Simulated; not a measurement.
# BCl2HSe: atomisation energy, by script

How much energy holds BCl2HSe together? A script is to give an atomisation energy; the system is BCl2HSe.

Computed with an electronic-structure code, driven from Python. Level of theory: r2SCAN/6-31G*.

## 1. Starting point

Bond lengths: Cl1–B2 1.851 Å, B2–Cl3 1.825 Å, B2–Se4 1.964 Å, Se4–H5 1.484 Å. Angles: Cl1–B2–Cl3 118.7°, Cl1–B2–Se4 122.9°, Cl3–B2–Se4 118.3°, B2–Se4–H5 94.1°.

No structure file is read: the coordinates are typed or built in the script.

## 2. The script

run_tae.py

```python
"""Atomisation energy of BCl2HSe at the given geometry."""

from collections import Counter

import dft

SETTINGS = {
    "basis_set": "6-31G*",
    "xc": "r2scan",
}


def energy(molecule, charge=0, unpaired=0):
    calc = (
        molecule.calculation()
        .basis(gaussian=SETTINGS["basis_set"])
        .functional(SETTINGS["xc"])
        .accuracy("medium")
        .scf(lower_state_search="off")
    )
    if charge:
        calc = calc.charge(charge)
    if unpaired:
        calc = calc.spin("collinear", total=unpaired)
    report = calc.run().report
    if report["published_state_doubts"]:
        print("  doubts:", report["published_state_doubts"])
    return report["free_energy_ev"]


def main() -> None:
    bcl2hse = (
        dft.Crystal.molecule()
        .atom("Cl", [0.1726, -0.243, 2.1133])
        .atom("B", [0.1284, -0.4483, 0.2746])
        .atom("Cl", [1.4412, -1.4285, -0.5295])
        .atom("Se", [-1.233, 0.3959, -0.8615])
        .atom("H", [-0.4594, 1.6503, -1.0383])
    )

    # Hund ground states
    unpaired = {"Cl": 1, "B": 1, "Se": 2, "H": 1}
    counts = Counter(site.symbol for site in bcl2hse.cartesian_sites)
    atom_energy = {s: energy(dft.Crystal.molecule().atom(s, (0, 0, 0)), 0, unpaired[s]) for s in counts}
    whole = energy(bcl2hse, 0, 0)
    for s, e in atom_energy.items():
        print(f"{s:2s} x{counts[s]}  {e:14.5f} eV")
    print(f"BCl2HSe: {whole:.5f} eV")
    split = sum(counts[s] * e for s, e in atom_energy.items()) - whole
    print(f"atomisation energy (no zero-point term): {96.485332 * split:.1f} kJ/mol, {split / sum(counts.values()):.3f} eV an atom")


if __name__ == "__main__":
    main()
```

## 3. The calls as engine input

The engine receives this input (first run):

```yaml
crystal:
  periodic: [false, false, false]
  atoms:
    - { symbol: Cl, position_ang: [0.0, 0.0, 0.0] }
accuracy: medium
basis:
  gaussian:
    orbitals: "6-31G*"
hamiltonian:
  xc: r2scan
magnetization:
  spin_polarized: true
  initial_magnetization: 1.0
scf:
  lower_state_search: "off"
```

## 4. Running it

Run with:

```
python run_tae.py
```

Output:

```text
Cl x2    -12519.61458 eV
B  x1      -670.13826 eV
Se x1    -65339.38624 eV
H  x1       -13.55744 eV
BCl2HSe: -91078.23596 eV
atomisation energy (no zero-point term): 1536.5 kJ/mol, 3.185 eV an atom
```

Wall time 6.1 s (1 thread of Arm Neoverse V1, shared host); peak memory 0.18 GiB.

## 5. What changed from run to run

The engine's inputs for some of the other runs:

Run 2, against run 1:

```diff
@@ -4 +4 @@
-    - { symbol: Cl, position_ang: [0.0, 0.0, 0.0] }
+    - { symbol: B, position_ang: [0.0, 0.0, 0.0] }
```

Run 4, against run 1:

```diff
@@ -4 +4 @@
-    - { symbol: Cl, position_ang: [0.0, 0.0, 0.0] }
+    - { symbol: H, position_ang: [0.0, 0.0, 0.0] }
```

Run 5, against run 1:

```diff
@@ -4 +4,5 @@
-    - { symbol: Cl, position_ang: [0.0, 0.0, 0.0] }
+    - { symbol: Cl, position_ang: [0.1726, -0.243, 2.1133] }
+    - { symbol: B, position_ang: [0.1284, -0.4483, 0.2746] }
+    - { symbol: Cl, position_ang: [1.4412, -1.4285, -0.5295] }
+    - { symbol: Se, position_ang: [-1.233, 0.3959, -0.8615] }
+    - { symbol: H, position_ang: [-0.4594, 1.6503, -1.0383] }
@@ -11,3 +14,0 @@
-magnetization:
-  spin_polarized: true
-  initial_magnetization: 1.0
```

## 6. The runs side by side

The 5 runs, in the order started:

| run | system | unpaired or total moment | energy (eV) | <S²> | SCF cycles | CPU time (s) |
| --- | --- | --- | --- | --- | --- | --- |
| 1 | Cl | 1 | -12519.6146 | 0.75 | 14 | 0.51 |
| 2 | B | 1 | -670.1383 | 0.75 | 14 | 0.39 |
| 3 | Se | 2 | -65339.3862 | 2.00 | 15 | 0.95 |
| 4 | H | 1 | -13.5574 | 0.75 | 7 | 0.28 |
| 5 | BCl2HSe | not set | -91078.2360 | 0.00 | 18 | 3.5 |

Totals carry meaning only in balanced differences at one level of theory.

## 7. What came out

| quantity | value |
| --- | --- |
| atomisation energy, no zero point | 1536.5 kJ/mol |
| runs compared | 5 |

Zero-point motion and spin-orbit terms of the atoms are left out, and both would lower it. 1536.5 kJ/mol from the electronic energies, without the zero-point term. What to keep in mind:
- The geometry is a force-field or estimated start, not a minimum of this method, and the basis set is short of its limit. All parts are taken at fixed geometry, without zero-point energy.
- The spin-orbit lowering of heavy atoms is left out.
